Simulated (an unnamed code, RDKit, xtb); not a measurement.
# CH4FO2Si: a search for the lowest isomer, part 3 of 3

Task: start from the formula CH4FO2Si (odd number of electrons), draw up candidate structures, narrow them down in stages, and characterise the one that lies lowest at 298.15 K.

xtb, the unnamed code and PySCF; isolated molecules. Earlier steps stand in the parts before.

### 12 c334c at CCSD(T)/def2-SVP

Input file input.yaml:

```yaml
crystal:
  periodic: [false, false, false]
  atoms:
    - {symbol: C, position_ang: [1.824357, 1.821856, -0.446942]}
    - {symbol: F, position_ang: [-0.862269, 1.787576, 2.469923]}
    - {symbol: O, position_ang: [0.804601, 2.117500, 0.486971]}
    - {symbol: O, position_ang: [0.588530, -0.307660, 1.556120]}
    - {symbol: Si, position_ang: [-0.274190, 1.054951, 1.141075]}
    - {symbol: H, position_ang: [2.577326, 2.623267, -0.399557]}
    - {symbol: H, position_ang: [2.316326, 0.860141, -0.223828]}
    - {symbol: H, position_ang: [1.425489, 1.785101, -1.476058]}
    - {symbol: H, position_ang: [0.089064, -1.073517, 1.865418]}
basis:
  gaussian:
    orbitals: def2-SVP
magnetization:
  spin_polarized: true
  initial_magnetization: 1
correlation:
  method: ccsd_t
  frozen_orbitals: {F: 1, H: 0, Si: 5, C: 1, O: 1}
scf:
  omitted_lower_state_checks: [cluster_reference]
```

Command:

```console
dft run input.yaml --threads 2 --pin off --max-ram 4350MiB --events-out events.jsonl --progress --plain --runs-dir runs
```

The log of the run, shortened:

```text
Warning: RAYON_NUM_THREADS=2 ignored (pool sized by the plan → 2); use --threads N
Functional definition: HF
  name "HF"
[...]
906 factors; integrals over basis functions are off by at most 1.5e-3 eV
[...]
mean field -15730.07580432 eV, -578.0696235805 hartree, gradient 2.0e-6 eV, S^2 0.753374; 0 other end points of the search recorded, 0 dependent functions left out
9 core orbitals not correlated: weight in the atoms' cores, before any rotation towards them, 1.000 or more for the frozen orbitals, at most 0.000 for the correlated occupied ones
reference -15730.07580432 eV, -578.0696235805 hartree; 16, 15 occupied and 69, 70 virtual orbitals, 906 factors
second order -20.98606355 eV of doubles, -0.00000000 eV of singles
cycle   1  -21.18697344 eV  change   -2.0e-1 eV  update   1.0e-1
[...]
cycle  10  -21.80106370 eV  change    1.8e-5 eV  update   3.1e-5
perturbative correction -0.46766907 eV, -0.0171865212 hartree
Total energy: -15752.34453709 eV, -578.8879844154 hartree
Checks for a lower state left out: cluster_reference
```

Run time: 19 s. Hardware: 2 threads of Arm Neoverse V2, shared host; peak memory 0.77 GiB.

### 13 Free energies and the winner

Energies in kcal/mol from c864a; G adds the thermal terms to the CCSD(T)/def2-SVP + MP2/def2-TZVPP - MP2/def2-SVP energy. The columns left of the relaxed level are at the tight-binding geometries.

| label | SMILES | spin | GFN2-xTB | HF/STO-3G | r2SCAN-D4/def2-SVP | B3LYP-D3(BJ)/def2-SVP | HF/def2-SVP | MP2/def2-SVP | CCSD(T)/def2-SVP + MP2/def2-TZVPP - MP2/def2-SVP | G | share at equilibrium | T1 |
| --- | --- | --- | --- | --- | --- | --- | --- | --- | --- | --- | --- | --- |
| c864a | [CH2][Si](O)(O)F | doublet | 0.0 | 0.0 | 0.0 | 0.0 | 0.0 | 0.0 | 0.0 | 0.0 | 100.0 % | 0.011 |
| c334a | CO[Si](O)F | doublet | -8.2 | 7.0 | 17.9 | 15.2 | 24.4 | 17.2 | 20.3 | 21.9 | < 0.1 % | 0.014 |
| c334c | CO[Si](O)F | doublet | -6.9 | 7.2 | 18.9 | 15.0 | 24.5 | 17.0 | 20.0 | 22.3 | < 0.1 % | 0.014 |

Lowest found: c864a, `[CH2][Si](O)(O)F`, a doublet of point group C1. Bond lengths: C1–Si5 1.831 Å, F2–Si5 1.628 Å, O3–Si5 1.644 Å, O4–Si5 1.658 Å, C1–H6 1.095 Å, C1–H7 1.095 Å, O3–H8 0.965 Å, O4–H9 0.964 Å. Some angles: C1–Si5–F2 107.3°, C1–Si5–O3 109.2°, C1–Si5–O4 115.7°, F2–Si5–O3 111.5°, F2–Si5–O4 106.5°, O3–Si5–O4 106.7°, Si5–C1–H6 122.1°, Si5–C1–H7 122.5°, Si5–O3–H8 116.5°, Si5–O4–H9 117.6°.

```xyz
9

C     0.5304    0.4443    1.7050
F     3.1078    0.7548    0.6864
O     1.0714    0.5099   -1.0763
O     2.0384   -1.6013    0.1976
Si    1.6958    0.0122    0.3604
H    -0.5510    0.3043    1.6055
H     0.8654    0.8373    2.6706
H     1.4571    0.1225   -1.8715
H     2.6270   -2.0016    0.8480
```

### 14 Density, orbitals and dipole (PBE0/def2-TZVPD)

Input file input.yaml:

```yaml
crystal:
  periodic: [false, false, false]
  atoms:
    - {symbol: C, position_ang: [0.530403, 0.444260, 1.705001]}
    - {symbol: F, position_ang: [3.107768, 0.754782, 0.686379]}
    - {symbol: O, position_ang: [1.071371, 0.509872, -1.076316]}
    - {symbol: O, position_ang: [2.038441, -1.601329, 0.197574]}
    - {symbol: Si, position_ang: [1.695772, 0.012177, 0.360415]}
    - {symbol: H, position_ang: [-0.550981, 0.304332, 1.605526]}
    - {symbol: H, position_ang: [0.865415, 0.837325, 2.670558]}
    - {symbol: H, position_ang: [1.457133, 0.122503, -1.871525]}
    - {symbol: H, position_ang: [2.627023, -2.001576, 0.848006]}
basis:
  gaussian: {orbitals: def2-TZVPD}
hamiltonian: {xc: pbe0}
magnetization: {spin_polarized: true, initial_magnetization: 1}
output: {forces: true, orbitals: {seedname: orbitals}}
```

Command:

```console
dft run input.yaml --threads 2 --pin off --max-ram 4350MiB --events-out events.jsonl --progress --plain --runs-dir runs
```

The log of the run, shortened:

```text
Warning: RAYON_NUM_THREADS=2 ignored (pool sized by the plan → 2); use --threads N
Functional definition: PBE0
  name "PBE0"
[...]
1239 factors; their error is unknown
[...]
mean field -15786.41362799 eV, -580.1400004132 hartree, gradient 1.1e-5 eV, S^2 0.754341; 0 other end points of the search recorded, 0 dependent functions left out
[...]
reference -15786.41367434 eV, -580.1400021164 hartree; 25, 24 occupied and 211, 212 virtual orbitals, 1239 factors
[...]
Atom 4 at     1.695772     0.012177     0.360415 Å, force     0.592139    -0.000832    -0.266606 eV/Å
Atom 5 at    -0.550981     0.304332     1.605526 Å, force     0.349155     0.043830     0.029219 eV/Å
Atom 6 at     0.865415     0.837325     2.670558 Å, force    -0.102700    -0.125777    -0.321310 eV/Å
Atom 7 at     1.457133     0.122503    -1.871525 Å, force    -0.114582     0.107251     0.230279 eV/Å
Atom 8 at     2.627023    -2.001576     0.848006 Å, force    -0.167807     0.144421    -0.185143 eV/Å
Dipole moment:    -0.036846    -0.246505     0.157580 e Å
```

Run time: 8.7 s. Hardware: 2 threads of Arm Neoverse V2, shared host; peak memory 0.75 GiB.

### 15 Frequencies after a tight-binding relaxation (GFN2-xTB)

Input file start.xyz:

```xyz
9
c864a
C      0.530403     0.444260     1.705001
F      3.107768     0.754782     0.686379
O      1.071371     0.509872    -1.076316
O      2.038441    -1.601329     0.197574
Si     1.695772     0.012177     0.360415
H     -0.550981     0.304332     1.605526
H      0.865415     0.837325     2.670558
H      1.457133     0.122503    -1.871525
H      2.627023    -2.001576     0.848006
```

Command:

```console
xtb start.xyz --gfn 2 --ohess tight --uhf 1
```

The log of the run, shortened:

```text
[...]
         ::                     SUMMARY                     ::
         :::::::::::::::::::::::::::::::::::::::::::::::::::::
         :: total energy             -18.838663425270 Eh    ::
         :: gradient norm              0.000318119722 Eh/a0 ::
         :: HOMO-LUMO gap              6.688372293002 eV    ::
         ::.................................................::
         :: SCC energy               -18.968947547224 Eh    ::
         :: -> isotropic ES            0.077183445045 Eh    ::
         :: -> anisotropic ES         -0.000311698522 Eh    ::
         :: -> anisotropic XC          0.002211134821 Eh    ::
         :: -> dispersion             -0.004604923118 Eh    ::
         :: repulsion energy           0.130284121954 Eh    ::
         :: add. restraining           0.000000000000 Eh    ::
         :: total charge              -0.000000000000 e     ::
         :::::::::::::::::::::::::::::::::::::::::::::::::::::
[...]
          | TOTAL ENERGY              -18.838663425270 Eh   |
          | TOTAL ENTHALPY            -18.778007530952 Eh   |
          | TOTAL FREE ENERGY         -18.816142680554 Eh   |
          | GRADIENT NORM               0.000318188471 Eh/α |
[...]
```

### 16 The cation at the same geometry (PBE0/def2-TZVPD)

Edit input.yaml of step 14 so:

```diff
@@ -1 +1,3 @@
+basis:
+  gaussian: {orbitals: def2-TZVPD}
 crystal:
@@ -12,6 +14,3 @@
     - {symbol: H, position_ang: [2.627023, -2.001576, 0.848006]}
-basis:
-  gaussian: {orbitals: def2-TZVPD}
-hamiltonian: {xc: pbe0}
-magnetization: {spin_polarized: true, initial_magnetization: 1}
-output: {forces: true, orbitals: {seedname: orbitals}}
+total_charge: 1
+hamiltonian: {xc: {name: PBE0}}
```

Command:

```console
dft run input.yaml --threads 2 --pin off --max-ram 4350MiB --events-out events.jsonl --progress --plain --runs-dir runs
```

The log of the run, shortened:

```text
Warning: RAYON_NUM_THREADS=2 ignored (pool sized by the plan → 2); use --threads N
[... 2 set-up lines as earlier in the session ...]
[...]
1239 factors; their error is unknown
[...]
mean field -15776.36592166 eV, -579.7707540162 hartree, gradient 1.6e-5 eV, S^2 0.000000; 0 other end points of the search recorded, 0 dependent functions left out
reference -15776.36596662 eV, -579.7707556682 hartree; 24, 24 occupied and 212, 212 virtual orbitals, 1239 factors
Total energy: -15776.36596662 eV, -579.7707556682 hartree
```

Run time: 4.2 s. Hardware: 2 threads of Arm Neoverse V2, shared host.

Difference from the parent: 10.05 eV. Only this spin of the product was run; a higher spin can lie lower.

### 17 The anion at the same geometry (PBE0/def2-TZVPD)

Edit input.yaml of step 16 so:

```diff
@@ -1,3 +1 @@
-basis:
-  gaussian: {orbitals: def2-TZVPD}
 crystal:
@@ -14,3 +12,9 @@
     - {symbol: H, position_ang: [2.627023, -2.001576, 0.848006]}
-total_charge: 1
-hamiltonian: {xc: {name: PBE0}}
+basis:
+  gaussian:
+    orbitals: def2-TZVPD
+hamiltonian:
+  xc: {name: PBE0}
+scf:
+  lower_state_search: "off"
+total_charge: -1
```

Command:

```console
dft run input.yaml --threads 2 --pin off --max-ram 4350MiB --events-out events.jsonl --progress --plain --runs-dir runs
```

The log of the run, shortened:

```text
Warning: RAYON_NUM_THREADS=2 ignored (pool sized by the plan → 2); use --threads N
[... 2 set-up lines as earlier in the session ...]
[...]
1239 factors; their error is unknown
[...]
mean field -15787.23194543 eV, -580.1700730245 hartree, gradient 1.4e-6 eV, S^2 0.000000; 0 other end points of the search recorded, 0 dependent functions left out
reference -15787.23198873 eV, -580.1700746158 hartree; 25, 25 occupied and 211, 211 virtual orbitals, 1239 factors
Total energy: -15787.23198873 eV, -580.1700746158 hartree
Checks for a lower state left out: stability, starts, cluster_reference, orbital_swaps, neighbouring_geometries, increment
```

Wall time 2.6 s (2 threads of Arm Neoverse V2, shared host).

Parent less the species with the added electron: 0.82 eV.

### 18 The quartet at the same geometry (PBE0/def2-TZVPD)

Edit input.yaml of step 17 so:

```diff
@@ -13,8 +13,4 @@
 basis:
-  gaussian:
-    orbitals: def2-TZVPD
-hamiltonian:
-  xc: {name: PBE0}
-scf:
-  lower_state_search: "off"
-total_charge: -1
+  gaussian: {orbitals: def2-TZVPD}
+hamiltonian: {xc: {name: PBE0}}
+magnetization: {spin_polarized: true, initial_magnetization: 3}
```

Command:

```console
dft run input.yaml --threads 2 --pin off --max-ram 4350MiB --events-out events.jsonl --progress --plain --runs-dir runs
```

The log of the run, shortened:

```text
Warning: RAYON_NUM_THREADS=2 ignored (pool sized by the plan → 2); use --threads N
[... 2 set-up lines as earlier in the session ...]
[...]
1239 factors; their error is unknown
[...]
mean field -15778.67748439 eV, -579.8557023795 hartree, gradient 1.6e-5 eV, S^2 3.759521; 6 other end points of the search recorded, 0 dependent functions left out
reference -15778.67753141 eV, -579.8557041074 hartree; 26, 23 occupied and 210, 213 virtual orbitals, 1239 factors
Total energy: -15778.67753141 eV, -579.8557041074 hartree
```

Wall time 20 s (2 threads of Arm Neoverse V2, shared host); peak memory 0.79 GiB.

It lies 7.74 eV above the doublet.

### 19 Summary of results

This closing draws on all 3 parts.

```
                                                        quantity                                                                                 value
                                          lowest structure found                                                         [CH2][Si](O)(O)F, doublet, C1
                                                   next finalist                                        CO[Si](O)F, doublet, 21.9 kcal/mol higher in G
                       share at equilibrium, among the finalists                                                                               100.0 %
                                                          funnel  128 starts, 91 minima at GFN2-xTB, 17 screening runs, 1 rescued, 4 relaxed, 3 ranked
harmonic wavenumbers, lowest and highest (B3LYP-D3(BJ)/def2-SVP)                                                                      77 and 3881 cm⁻¹
                             rotational constants, same geometry                                                           0.1318, 0.1271, 0.1188 cm⁻¹
                                 dipole moment (PBE0/def2-TZVPD)                                                                                1.42 D
            HOMO energy (highest over α and β) (PBE0/def2-TZVPD)                                                                              -7.53 eV
             LUMO energy (lowest over α and β) (PBE0/def2-TZVPD)                                                                              -2.67 eV
              vertical ionisation energy (to the singlet cation)                                                                              10.05 eV
                                      vertical electron affinity                                                                               0.82 eV
                                   vertical quartet less doublet                                                                              +7.74 eV
```

**Reading.** `[CH2][Si](O)(O)F` comes out lowest. Among the finalists first place is clear (21.9 kcal/mol); structures outside the list aren't covered. HF/STO-3G, r2SCAN-D4/def2-SVP, B3LYP-D3(BJ)/def2-SVP, HF/def2-SVP and MP2/def2-SVP already put its bonding pattern lowest among the structures in one piece; GFN2-xTB favours the doublet [CH2]O[Si@H](O)F (c126c, not a finalist). 22 minima inside the window were never screened. Lowest found is not proven lowest: the search is finite, and each finalist counts with one conformer. Patterns outside the rules of the enumeration were met only by chance.
